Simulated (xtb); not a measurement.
**GFN0-xTB run of C3H8N (SMILES C[C](C)N)**

Aim: the electronic atomisation energy of C3H8N at GFN0-xTB, from 4 runs. 

The results are computed with xtb 6.7.1.

7 further runs of the same task are left out: 7 set aside as unsound or not needed.

### Step 1. The structure to begin with

C3H8N: 12 atoms, total charge 0, spin state doublet. SMILES: `C[C](C)N`. The coordinates come from a GFN2-xTB relaxation. This is one conformer, not always the lowest.

Bond lengths: C1–C2 1.490 Å, C2–C3 1.490 Å, C2–N4 1.407 Å, C1–H5 1.090 Å, C1–H6 1.088 Å, C1–H7 1.098 Å, C3–H8 1.089 Å, C3–H9 1.099 Å, C3–H10 1.090 Å, N4–H11 1.011 Å, N4–H12 1.011 Å. Some angles: C1–C2–C3 119.3°, C1–C2–N4 116.4°, C3–C2–N4 116.5°, C2–C1–H5 110.8°, C2–C1–H6 110.1°, C2–C1–H7 112.3°, C2–C3–H8 110.1°, C2–C3–H9 112.4°, C2–C3–H10 110.8°, C2–N4–H11 113.4°.

### Step 2. Energy and gradient at GFN0-xTB

.CHRG

```
0
```

.UHF

```
1
```

mol.coord

```
$coord
     -0.927534273750      2.086200949803     -1.360054789154  c
     -0.365699799638     -0.266394691788      0.082165291899  c
      1.517280002723     -0.186119126014      2.174432262562  c
     -0.543201774524     -2.552415282010     -1.265644071968  n
     -2.625755552906      1.853953609087     -2.502280847923  h
     -1.218060768150      3.657130277205     -0.064477455372  h
      0.616598737204      2.612111730286     -2.643254416820  h
      1.146855887774      1.426044025426      3.397085065195  h
      3.464699465934     -0.005801459203      1.478408336340  h
      1.424286580130     -1.904144734957      3.306264827645  h
     -0.450208351931     -4.101310402798     -0.149911973467  h
     -2.039241255606     -2.619254895038     -2.452732228936  h
$end
```

On the command line:

```sh
xtb mol.coord --gfn 0 --json --grad > out.txt 2> xtb.err
```

What it wrote:

```text
* xtb version 6.7.1
[...]
          :  # basis functions                  32          :
[...]
          :  # electrons                        25          :
[...]
 Zeroth order Hamiltonian       ...        0 min,  0.000 sec ( 15.134%)
[...]
         ::                     SUMMARY                     ::
         :::::::::::::::::::::::::::::::::::::::::::::::::::::
         :: total energy             -13.661704958682 Eh    ::
         :: gradient norm              0.012786967889 Eh/a0 ::
         :: HOMO-LUMO gap              4.062070566064 eV    ::
         ::.................................................::
         :: H0 energy                -13.773120084883 Eh    ::
         :: repulsion energy           0.200901354679 Eh    ::
         :: electrostat energy        -0.074069789620 Eh    ::
         :: -> Gsolv                   0.000000000000 Eh    ::
         ::    -> Gsasa                0.000000000000 Eh    ::
         ::    -> Gshift               0.000000000000 Eh    ::
         :: dispersion energy         -0.002560168218 Eh    ::
         :: short-range corr.         -0.012856270640 Eh    ::
         :: add. restraining           0.000000000000 Eh    ::
         :: total charge               0.000000000000 e     ::
         :::::::::::::::::::::::::::::::::::::::::::::::::::::
[...]
        13        1.0000           -0.3247723              -8.8375 (HOMO)
        14                         -0.1754940              -4.7754 (LUMO)
[...]
     #   Z          covCN         q      C6AA      α(0)
     1   6          3.754    -0.371    31.871     8.147
     2   6          2.864     0.377    21.787     7.627
     3   6          3.754    -0.370    31.861     8.145
     4   7          2.634    -1.125    57.453    11.348
     5   1          0.925     0.125     1.571     1.960
     6   1          0.925     0.103     1.758     2.073
     7   1          0.923     0.138     1.478     1.901
     8   1          0.925     0.103     1.759     2.074
     9   1          0.923     0.137     1.482     1.904
    10   1          0.925     0.126     1.568     1.958
    11   1          0.860     0.379     0.520     1.129
    12   1          0.860     0.379     0.520     1.129
[...]
          | TOTAL ENERGY              -13.661704958682 Eh   |
          | GRADIENT NORM               0.012786967889 Eh/α |
          | HOMO-LUMO GAP               4.062070566064 eV   |
           -------------------------------------------------
[...]
```

Standard error:

```text
normal termination of xtb
```

It took 0.031 s on 1 thread of Arm Neoverse N1, shared host.

### Step 3. The C atom: a single-point energy at GFN0-xTB

.CHRG is that of step 2.

.UHF

```
2
```

coord

```
$coord
      0.000000000000      0.000000000000      0.000000000000  c
$end
```

Run the same way, it converges to -1.87986 Eh (log not shown).

### Step 4. The H atom: the energy at GFN0-xTB

mol.xyz

```xyz
1
start
H      0.00000     0.00000     0.00000
```

Run the same way, it converges to -0.43814 Eh (log not shown).

### Step 5. The N atom: the energy at GFN0-xTB

input.inp

```
$chrg 0
$spin 3
$end
```

in.coord

```
$coord angs
     0.0000000     0.0000000     0.0000000  N
$end
```

Run the same way, it converges to -2.65700 Eh (log not shown).

### Step 6. Results

Level: GFN0-xTB.

| quantity | value |
| --- | --- |
| molecule: total energy | -13.66170 Eh |
| molecule: dipole moment | 1.14 D |
| molecule: HOMO energy (partly filled) | -8.84 eV |
| molecule: LUMO energy | -4.78 eV |
| molecule: dispersion energy | -6.72 kJ/mol |
| molecule: largest force on an atom | 0.458 eV/Å |
| molecule: mean polarisability (D4 model) | 49.4 bohr³ |
| C atom: total energy | -1.87986 Eh |
| C atom: dipole moment | 0.00 D |
| C atom: HOMO energy (partly filled) | -9.80 eV |
| C atom: LUMO energy | -9.80 eV |
| C atom: mean polarisability (D4 model) | 12.3 bohr³ |
| H atom: total energy | -0.43814 Eh |
| H atom: dipole moment | 0.00 D |
| H atom: HOMO energy (partly filled) | -11.92 eV |
| H atom: mean polarisability (D4 model) | 5.0 bohr³ |
| N atom: total energy | -2.65700 Eh |
| N atom: dipole moment | 0.00 D |
| N atom: HOMO energy (partly filled) | -11.54 eV |
| N atom: mean polarisability (D4 model) | 7.5 bohr³ |
| electronic atomisation energy | 50.613 eV |

The method runs without spin polarisation, so open shells lack the exchange term that lowers high spin: such energies come out too high. The largest force (molecule) is 0.46 eV/Å: the shape isn't a stationary point for this species at this level. Taking the molecule apart into free atoms costs 50.61 eV (4883 kJ/mol), before zero-point energy and without spin-orbit coupling. Tight-binding and semi-empirical models aren't fitted to free atoms, so this value can be far from the true one.
